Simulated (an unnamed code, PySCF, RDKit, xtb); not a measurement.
**Which structure has the formula C2H6AlF?**

Task: start from the formula C2H6AlF, draw up candidate structures, narrow them down in stages, and characterise the one that lies lowest at 298.15 K.

The funnel: GFN2-xTB relaxations, single points with a density functional, relaxations at r2SCAN-D4/def2-SVP, harmonic vibrations, and a last energy at a higher level. All values are calculated.

4 further runs of the same task are left out: 4 set aside as unsound or not needed.

## Step 1: Possible bonding patterns

All bonding patterns within simple valence rules are listed by program: one Lewis structure each, at most two rings and one unusual centre or charged pair. O–O, O–halogen and N–halogen bonds and N–N–N chains are not drawn. That gives 5 candidates.

```tsv
label	SMILES	spin
c251	FC[CH2][AlH2]	singlet
c270	[CH3][AlH][CH2]F	singlet
c438	C[C@H](F)[AlH2]	singlet
c557	C[CH2][AlH][F]	singlet
c935	[CH3][Al]([CH3])[F]	singlet
```

Candidates are built by distance geometry, with a force field where one applies, in up to four conformers (letters a to d). 2 starts with atoms placed at random are added, to find patterns that the rules miss.

**Question.** With final energies at CCSD(T)/def2-SVP + MP2/def2-TZVPP - MP2/def2-SVP, which structure will this search put lowest in free energy, and by what margin?

| quantity | value |
| --- | --- |
| lowest structure found | [CH3][Al]([CH3])[F], singlet, C1 |
| next finalist | C[CH2][AlH][F], singlet, 17.1 kcal/mol higher in G |
| share at equilibrium, among the finalists | 100.0 % |
| harmonic wavenumbers, lowest and highest (r2SCAN-D4/def2-SVP) | 15 and 3138 cm⁻¹ |
| rotational constants, same geometry | 0.2016, 0.1632, 0.09332 cm⁻¹ |
| dipole moment (PBE0/def2-TZVPD) | 2.02 D |
| HOMO energy (PBE0/def2-TZVPD) | -7.99 eV |
| LUMO energy (PBE0/def2-TZVPD) | -0.47 eV |
| HOMO–LUMO gap (PBE0/def2-TZVPD) | 7.52 eV |
| lowest excitation (TD-PBE0/def2-SVPD) | 6.12 eV (f = 0.000) |
| lowest triplet excitation, same level, Tamm-Dancoff | 5.76 eV |
| vertical ionisation energy | 10.09 eV |
| vertical electron affinity | -0.48 eV (unbound: the value depends on the basis) |
| vertical triplet less singlet | +5.69 eV |

The lowest structure found is `[CH3][Al]([CH3])[F]`. Among the finalists first place is clear (17.1 kcal/mol); structures outside the list aren't covered. HF/STO-3G, r2SCAN-D4/def2-SVP, r2SCAN-D4/def2-SVP, relaxed, HF/def2-SVP and MP2/def2-SVP already put its bonding pattern lowest among the structures in one piece; GFN2-xTB favours the singlet C[CH2][AlH][F]. The search is not exhaustive (a finite list of starts, one conformer a finalist), so a lower isomer can't be ruled out. Patterns outside the rules of the enumeration were met only by chance. The lowest isomer need not be the one that is made and kept in a bottle, which depends on barriers.
